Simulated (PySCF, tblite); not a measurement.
**C6H10BrFSi: geometry, infrared bands and NMR shifts**

Aim: predict the infrared bands and NMR shifts of C6H10BrFSi (`C=CC[Si@@](F)(Br)C(=C)C`).

The runs use tblite 0.8.0 and PySCF 2.14.0, with density-fitted response routines of our own; the level of theory stands in each step. All values are computed, except where a source is named. Atoms are numbered from 0 throughout.

## (1) The starting structure

19 atoms, charge 0, multiplicity 1; geometry from: force field or distance geometry start.

Bonds of the start (Å): C0–C1 1.35, C1–C2 1.50, C2–Si3 1.89, Si3–F4 1.59, Si3–Br5 2.22, Si3–C6 1.88, C6–C7 1.35, C6–C8 1.50, C0–H9 1.09, C0–H10 1.08, C1–H11 1.08, C2–H12 1.08, C2–H13 1.09, C7–H14 1.09, C7–H15 1.09, C8–H16 1.10, C8–H17 1.10, C8–H18 1.10.

## (2) Geometry optimisation with GFN2-xTB

The job: settings as JSON, then the geometry in Å.

```
{"job": {"kind": "relax", "xc": "GFN2-xTB", "basis": "xTB"}, "charge": 0, "multiplicity": 1}
C      2.662100     0.145300     1.081900
C      2.144300     0.209300    -0.166500
C      1.354000    -0.904700    -0.789500
Si    -0.408500    -0.442800    -1.302400
F     -0.353700     0.788100    -2.304600
Br    -1.361300    -2.178300    -2.312200
C     -1.475700     0.052600     0.159100
C     -1.818500    -0.791700     1.154500
C     -1.917000     1.484200     0.161200
H      2.499400    -0.714500     1.731000
H      3.232900     0.971500     1.481300
H      2.339800     1.088400    -0.759000
H      1.879700    -1.229500    -1.678500
H      1.305500    -1.769900    -0.126400
H     -2.449700    -0.459100     1.981600
H     -1.517900    -1.837400     1.182600
H     -2.526800     1.712500    -0.722200
H     -2.536300     1.716500     1.037800
H     -1.062100     2.168800     0.182800
```

On the command line:

```bash
$ OMP_NUM_THREADS=1 python probes_run.py task.json out
```

One launch serves the whole session: the jobs run in the order shown.

Log:

```text
step      E/eV     max force
  0    -776.08085    2.000
  1    -776.13291    1.548
  2    -776.16531    0.296
  3    -776.17553    0.250
  4    -776.18535    0.305
  5    -776.19064    0.199
  6    -776.19560    0.137
  7    -776.19880    0.131
  8    -776.20121    0.117
  9    -776.20367    0.113
 10    -776.20591    0.123
 11    -776.20754    0.085
 12    -776.20862    0.068
 13    -776.20951    0.082
 14    -776.21032    0.098
 15    -776.21098    0.068
 16    -776.21146    0.051
 17    -776.21180    0.048
 18    -776.21215    0.066
 19    -776.21255    0.072
 20    -776.21298    0.050
 21    -776.21339    0.048
 22    -776.21376    0.063
 23    -776.21411    0.058
 24    -776.21443    0.039
 25    -776.21470    0.042
 26    -776.21490    0.035
 27    -776.21508    0.047
 28    -776.21524    0.038
 29    -776.21537    0.025
 30    -776.21548    0.025
 31    -776.21559    0.044
 32    -776.21573    0.054
 33    -776.21589    0.044
 34    -776.21606    0.030
 35    -776.21626    0.045
 36    -776.21654    0.059
 37    -776.21692    0.072
 38    -776.21730    0.059
 39    -776.21759    0.044
 40    -776.21782    0.038
 41    -776.21801    0.050
 42    -776.21817    0.047
 43    -776.21830    0.033
 44    -776.21840    0.028
 45    -776.21852    0.037
 46    -776.21867    0.048
 47    -776.21884    0.046
 48    -776.21901    0.039
 49    -776.21921    0.045
 50    -776.21948    0.067
 51    -776.21985    0.084
 52    -776.22027    0.076
 53    -776.22069    0.068
 54    -776.22111    0.067
 55    -776.22160    0.063
 56    -776.22216    0.073
 57    -776.22267    0.065
 58    -776.22312    0.062
 59    -776.22352    0.055
 60    -776.22392    0.050
 61    -776.22428    0.075
 62    -776.22447    0.081
 63    -776.22476    0.043
 64    -776.22496    0.040
 65    -776.22526    0.042
 66    -776.22561    0.051
 67    -776.22607    0.043
 68    -776.22645    0.040
 69    -776.22673    0.041
 70    -776.22704    0.046
 71    -776.22733    0.064
 72    -776.22770    0.057
 73    -776.22802    0.042
 74    -776.22839    0.027
 75    -776.22854    0.025
 76    -776.22887    0.033
 77    -776.22908    0.029
 78    -776.22925    0.023
 79    -776.22936    0.025
 80    -776.22946    0.023
 81    -776.22958    0.029
 82    -776.22973    0.029
 83    -776.22985    0.024
 84    -776.22995    0.025
 85    -776.23004    0.024
 86    -776.23014    0.025
 87    -776.23027    0.027
 88    -776.23039    0.026
 89    -776.23048    0.022
 90    -776.23056    0.020
 91    -776.23063    0.020
 92    -776.23074    0.021
 93    -776.23086    0.030
 94    -776.23099    0.031
 95    -776.23117    0.038
 96    -776.23148    0.035
 97    -776.23198    0.038
 98    -776.23257    0.054
 99    -776.23299    0.067
100    -776.23336    0.081
101    -776.23383    0.068
102    -776.23455    0.045
103    -776.23532    0.052
104    -776.23594    0.065
105    -776.23643    0.062
106    -776.23680    0.047
107    -776.23718    0.049
108    -776.23751    0.048
109    -776.23788    0.054
110    -776.23803    0.030
111    -776.23819    0.028
112    -776.23839    0.024
113    -776.23851    0.026
114    -776.23877    0.028
115    -776.23898    0.034
116    -776.23918    0.033
117    -776.23937    0.030
118    -776.23964    0.033
119    -776.23998    0.036
120    -776.24034    0.033
121    -776.24069    0.045
122    -776.24107    0.050
123    -776.24150    0.039
124    -776.24193    0.042
125    -776.24233    0.047
126    -776.24274    0.040
127    -776.24321    0.048
128    -776.24369    0.083
129    -776.24423    0.074
130    -776.24497    0.090
131    -776.24597    0.092
132    -776.24677    0.069
133    -776.24736    0.052
134    -776.24806    0.063
135    -776.24879    0.047
136    -776.24952    0.054
137    -776.24992    0.047
138    -776.25021    0.060
139    -776.25052    0.044
140    -776.25087    0.050
141    -776.25113    0.031
142    -776.25126    0.032
143    -776.25141    0.032
144    -776.25166    0.036
145    -776.25200    0.040
146    -776.25229    0.035
147    -776.25246    0.030
148    -776.25256    0.026
149    -776.25265    0.020
150    -776.25277    0.022
151    -776.25288    0.025
152    -776.25298    0.024
153    -776.25310    0.028
154    -776.25326    0.027
155    -776.25346    0.033
156    -776.25370    0.041
157    -776.25399    0.043
158    -776.25439    0.046
159    -776.25492    0.055
160    -776.25541    0.061
161    -776.25577    0.051
162    -776.25614    0.049
163    -776.25650    0.041
164    -776.25688    0.038
165    -776.25718    0.029
166    -776.25743    0.039
167    -776.25756    0.028
168    -776.25769    0.021
169    -776.25779    0.035
170    -776.25787    0.023
171    -776.25794    0.014
172    -776.25800    0.015
173    -776.25804    0.023
174    -776.25811    0.024
175    -776.25815    0.022
176    -776.25817    0.008
```

Relaxation path: (not every step is listed)

```tsv
step	energy from step 0 (eV)	largest force (eV/Å)
0	0.0000	2.0003
1	-0.0521	1.5477
2	-0.0845	0.2957
3	-0.0947	0.2496
4	-0.1045	0.3046
5	-0.1098	0.1993
6	-0.1147	0.1365
7	-0.1179	0.1313
8	-0.1204	0.1166
24	-0.1336	0.0389
40	-0.1370	0.0377
56	-0.1413	0.0733
72	-0.1468	0.0568
88	-0.1495	0.0261
104	-0.1551	0.0655
120	-0.1595	0.0330
136	-0.1687	0.0538
152	-0.1721	0.0239
168	-0.1768	0.0214
171	-0.1771	0.0141
172	-0.1771	0.0147
173	-0.1772	0.0228
174	-0.1773	0.0236
175	-0.1773	0.0219
176	-0.1773	0.0078
```

Distances of close pairs at the start and the end, largest changes first:

```tsv
bond	before (Å)	after (Å)	change (Å)
C0–C1	1.353	1.320	-0.033
Si3–F4	1.588	1.616	+0.028
C6–C7	1.350	1.327	-0.022
C7–H14	1.092	1.079	-0.014
C0–H9	1.090	1.078	-0.011
C7–H15	1.088	1.078	-0.011
C8–H17	1.098	1.088	-0.011
C2–H12	1.083	1.093	+0.010
```

The final coordinates are the input of the step that follows.

## (3) Harmonic vibrations with GFN2-xTB

The job: settings as JSON, then the geometry in Å.

```
{"job": {"kind": "ir", "xc": "GFN2-xTB", "basis": "xTB"}, "charge": 0, "multiplicity": 1}
C      2.358405     0.518023     0.972361
C      2.001038     0.391104    -0.292482
C      1.439821    -0.858080    -0.883689
Si    -0.425902    -0.700778    -1.211662
F     -0.613387     0.307204    -2.460819
Br    -1.188928    -2.640038    -1.962109
C     -1.481028    -0.065192     0.208446
C     -2.292031    -0.852672     0.904266
C     -1.332909     1.393856     0.520086
H      2.284111    -0.303668     1.666610
H      2.748604     1.440753     1.366213
H      2.081067     1.229759    -0.971875
H      1.938052    -1.069458    -1.833020
H      1.629194    -1.701208    -0.217821
H     -2.885531    -0.471285     1.720346
H     -2.407257    -1.902225     0.689084
H     -1.531620     1.991639    -0.368686
H     -2.019126     1.695056     1.308325
H     -0.312377     1.606461     0.838963
```

Log:

```text
mode    cm-1     km/mol
  1      27.7      0.94
  2      37.3      0.50
  3      67.6      0.93
  4      97.3      2.60
  5     100.8      1.12
  6     130.1      4.86
  7     156.9      0.67
  8     164.7     17.78
  9     186.4     27.02
 10     237.1      5.70
 11     262.0      2.92
 12     377.5      4.26
 13     403.3      5.52
 14     417.0     30.11
 15     463.6     74.74
 16     607.1     83.38
 17     657.2     36.28
 18     681.3      7.13
 19     756.4     19.83
 20     790.9     85.51
 21     821.2    215.12
 22     893.2     10.42
 23     922.1     24.71
 24     955.5     20.42
 25     967.9     13.80
 26    1018.0     21.66
 27    1023.7      7.86
 28    1044.1      0.98
 29    1053.3     30.85
 30    1178.1     40.38
 31    1222.2      8.23
 32    1223.9     27.14
 33    1297.5     13.15
 34    1402.5      5.39
 35    1412.0      6.59
 36    1424.7      7.73
 37    1451.1      3.00
 38    1476.7      6.02
 39    1485.8      6.96
 40    1680.2      2.62
 41    1710.7     24.80
 42    2956.9     23.72
 43    2986.3     24.51
 44    2999.1     12.18
 45    3015.9      9.30
 46    3033.3     26.48
 47    3058.2     28.48
 48    3086.9     22.91
 49    3097.3     22.85
 50    3114.4     40.20
 51    3127.6     48.62
```

The strongest bands and the atoms that carry them (share of the mass-weighted mode):

```tsv
cm⁻¹	km/mol	atoms
464	74.7	Si3 49 %
607	83.4	Si3 25 %, C1 21 %, H10 18 %, H9 11 %
657	36.3	Si3 20 %, C6 15 %, C8 11 %
791	85.5	C2 32 %, Si3 23 %, H12 23 %
821	215.1	Si3 38 %, F4 32 %
1178	40.4	H12 28 %, C1 22 %, C2 18 %, H13 14 %
3114	40.2	H15 72 %, H14 19 %
3128	48.6	H10 72 %, H9 18 %
```

## (4) NMR shieldings: PBE0/pcSseg-1

The job, as its differences from that of step 3:

```diff
@@ -1,2 +1,2 @@
-{"job": {"kind": "ir", "xc": "GFN2-xTB", "basis": "xTB"}, "charge": 0, "multiplicity": 1}
+{"job": {"kind": "nmr", "xc": "PBE0", "basis": "pcSseg-1"}, "charge": 0, "multiplicity": 1}
 C      2.358405     0.518023     0.972361
```

Method: GIAO PBE0/pcSseg-1 NMR shielding, non-relativistic, gas phase.

Log:

```text
coarse grid: 74848 points
cycle   1  E = -3197.0088777528  dE = -2.707e-01  |g| = 9.494e-01  |ddm| = 4.046e+00
cycle   2  E = -3196.9536503369  dE =  5.523e-02  |g| = 9.815e-01  |ddm| = 1.258e+00
cycle   3  E = -3197.1036796648  dE = -1.500e-01  |g| = 2.308e-01  |ddm| = 8.774e-01
cycle   4  E = -3197.1107928985  dE = -7.113e-03  |g| = 6.042e-02  |ddm| = 1.793e-01
cycle   5  E = -3197.1114987184  dE = -7.058e-04  |g| = 1.452e-02  |ddm| = 5.901e-02
cycle   6  E = -3197.1115429084  dE = -4.419e-05  |g| = 6.215e-03  |ddm| = 1.714e-02
cycle   7  E = -3197.1115526789  dE = -9.770e-06  |g| = 9.358e-04  |ddm| = 5.939e-03
final grid: 157576 points
cycle   8  E = -3197.1114975498  dE =  1.600e-07  |g| = 1.344e-03  |ddm| = 2.964e-03
cycle   9  E = -3197.1114966430  dE =  9.068e-07  |g| = 2.296e-03  |ddm| = 3.083e-03
cycle  10  E = -3197.1114980013  dE = -1.358e-06  |g| = 1.929e-04  |ddm| = 1.992e-03
cycle  11  E = -3197.1114980107  dE = -9.426e-09  |g| = 2.768e-05  |ddm| = 1.937e-04
cycle  12  E = -3197.1114980108  dE = -1.032e-10  |g| = 8.534e-06  |ddm| = 2.392e-05
converged SCF energy = -3197.1114980108

GIAO shielding tensors (ppm)
atom      isotropic    diamagn.    paramagn.     s11        s22        s33       span
  0 C       63.018     255.152    -192.133    -50.349     81.985    157.419    207.768
  1 C       45.862     258.970    -213.107    -76.565     48.982    165.170    241.735
  2 C      150.841     256.094    -105.252    129.917    148.611    173.996     44.079
  3 Si     325.494     878.411    -552.916    306.144    319.404    350.934     44.790
  4 F      326.611     469.975    -143.364    305.524    328.605    345.704     40.180
  5 Br    2566.584    3126.495    -559.911   2270.821   2538.944   2889.987    619.166
  6 C       36.358     266.241    -229.883    -71.789     16.857    164.006    235.796
  7 C       47.062     252.235    -205.173    -67.187     57.573    150.800    217.987
  8 C      159.893     248.226     -88.333    142.236    152.997    184.447     42.212
  9 H       26.248      32.550      -6.301     22.254     25.830     30.661      8.407
 10 H       26.379      29.936      -3.557     22.979     25.762     30.395      7.415
 11 H       25.391      32.475      -7.084     22.656     24.809     28.708      6.051
 12 H       29.149      29.427      -0.279     24.847     29.257     33.342      8.495
 13 H       29.635      32.805      -3.170     25.648     30.490     32.767      7.119
 14 H       25.513      30.916      -5.403     22.750     24.906     28.883      6.133
 15 H       25.714      31.557      -5.842     22.144     24.024     30.974      8.830
 16 H       29.447      30.133      -0.686     25.143     29.007     34.191      9.048
 17 H       29.791      30.909      -1.118     25.774     28.055     35.544      9.770
 18 H       29.230      32.734      -3.504     23.507     29.462     34.720     11.213
```

Wall time 1.7 min (1 thread of Arm Neoverse N1, shared host); peak memory 1 GiB.

The references, computed at this level on geometries of the same kind, shield at (ppm): 1H TMS 31.72, 13C TMS 186.9, 29Si TMS 349.2, 19F CFCl3 170.9, 79Br HBr 2622. Their shielding less the atom's gives the shift. The references are single molecules in the gas phase, so shifts against H2O, NH3, PH3, H3PO4 or CFCl3 are not on the usual liquid scales and can be off by tens of ppm. Atoms listed in one row are averaged.

```tsv
atoms	environment	σ (ppm)	δ (ppm)	δ scaled to CDCl3
C6	fully substituted alkene carbon	36.4	150.6	145.0
C1	alkene CH	45.9	141.1	135.8
C7	terminal =CH2 carbon	47.1	139.9	134.6
C0	terminal =CH2 carbon	63.0	123.9	119.0
C2	allylic sp3 CH2 bonded to Si	150.8	36.1	33.3
C8	allylic methyl carbon	159.9	27.0	24.5
H11	hydrogen on an alkene CH	25.39	6.33	6.07
H14	hydrogen on a terminal =CH2 carbon	25.51	6.20	5.95
H15	hydrogen on a terminal =CH2 carbon	25.71	6.00	5.76
H9	hydrogen on a terminal =CH2 carbon	26.25	5.47	5.26
H10	hydrogen on a terminal =CH2 carbon	26.38	5.34	5.14
H12	hydrogen on an allylic sp3 CH2 bonded to Si	29.15	2.57	2.53
H16, H17, H18	hydrogen on an allylic methyl carbon	29.49	2.23	2.21
H13	hydrogen on an allylic sp3 CH2 bonded to Si	29.64	2.08	2.07
Si3	silicon bonded to 2 C, Br, F	325.5	23.7	–
F4	fluorine bonded to Si	326.6	-155.7	–
Br5	bromine bonded to Si	2567	55	–
```

The scaled column applies a straight-line fit of computed shieldings to shifts measured in CDCl3, with any fitted terms for Cl, Br or S neighbours, and one for carbons that bear F (root-mean-square error 0.16 ppm for H, 1.9 ppm for C).

Charges from the same density, by scheme (e):

```tsv
atoms	Mulliken	IAO	Hirshfeld	ESP fit
C0	-0.15	-0.33	-0.10	-0.58
C1	-0.28	-0.13	-0.03	-0.02
C2	-0.49	-0.56	-0.16	-0.24
Si3	1.30	1.25	0.43	0.20
F4	-0.41	-0.53	-0.20	-0.20
Br5	-0.40	-0.26	-0.10	-0.13
C6	-0.64	-0.27	-0.09	0.30
C7	-0.06	-0.28	-0.09	-0.51
C8	-0.20	-0.42	-0.12	-0.56
```

Mayer bond orders: C0–C1 1.96, C1–C2 1.04, C2–Si3 0.89, Si3–F4 0.96, Si3–Br5 0.89, Si3–C6 0.85, C6–C7 1.97, C6–C8 1.04.

## (5) Outcome

```
                                                              quantity                                               value
                             strongest single infrared mode (GFN2-xTB)                                821 cm⁻¹, 215 km/mol
                                          zero-point energy (GFN2-xTB)                                       89.7 kcal/mol
                                13C shifts against TMS (PBE0/pcSseg-1)          150.6, 141.1, 139.9, 123.9, 36.1, 27.0 ppm
1H shifts against TMS (PBE0/pcSseg-1, means over atoms taken as alike)  6.33, 6.20, 6.00, 5.47, 5.34, 2.57, 2.23, 2.08 ppm
                               29Si shifts against TMS (PBE0/pcSseg-1)                                            23.7 ppm
                              19F shifts against CFCl3 (PBE0/pcSseg-1)                                          -155.7 ppm
                               79Br shifts against HBr (PBE0/pcSseg-1)                                              55 ppm
```

In words: Relaxing lowered the energy by 0.177 eV in 176 steps; the close pair that moved most is C0–C1, from 1.353 to 1.320 Å. All 51 modes are real, so the xTB geometry is a minimum. GFN2-xTB is a fitted tight-binding method: band positions and strengths are rough. Its intensities can rank the bands wrongly. The most deshielded hydrogen is H11 (hydrogen on an alkene CH), at 6.33 ppm: a vinylic proton, deshielded by the sp2 carbon and the C=C anisotropy. At PBE0/pcSseg-1: The widest tensor belongs to Br5: span 619 ppm, with a paramagnetic part of -560 ppm. Spin-orbit coupling is left out, which matters for shieldings and couplings at and beside the heavy atoms.
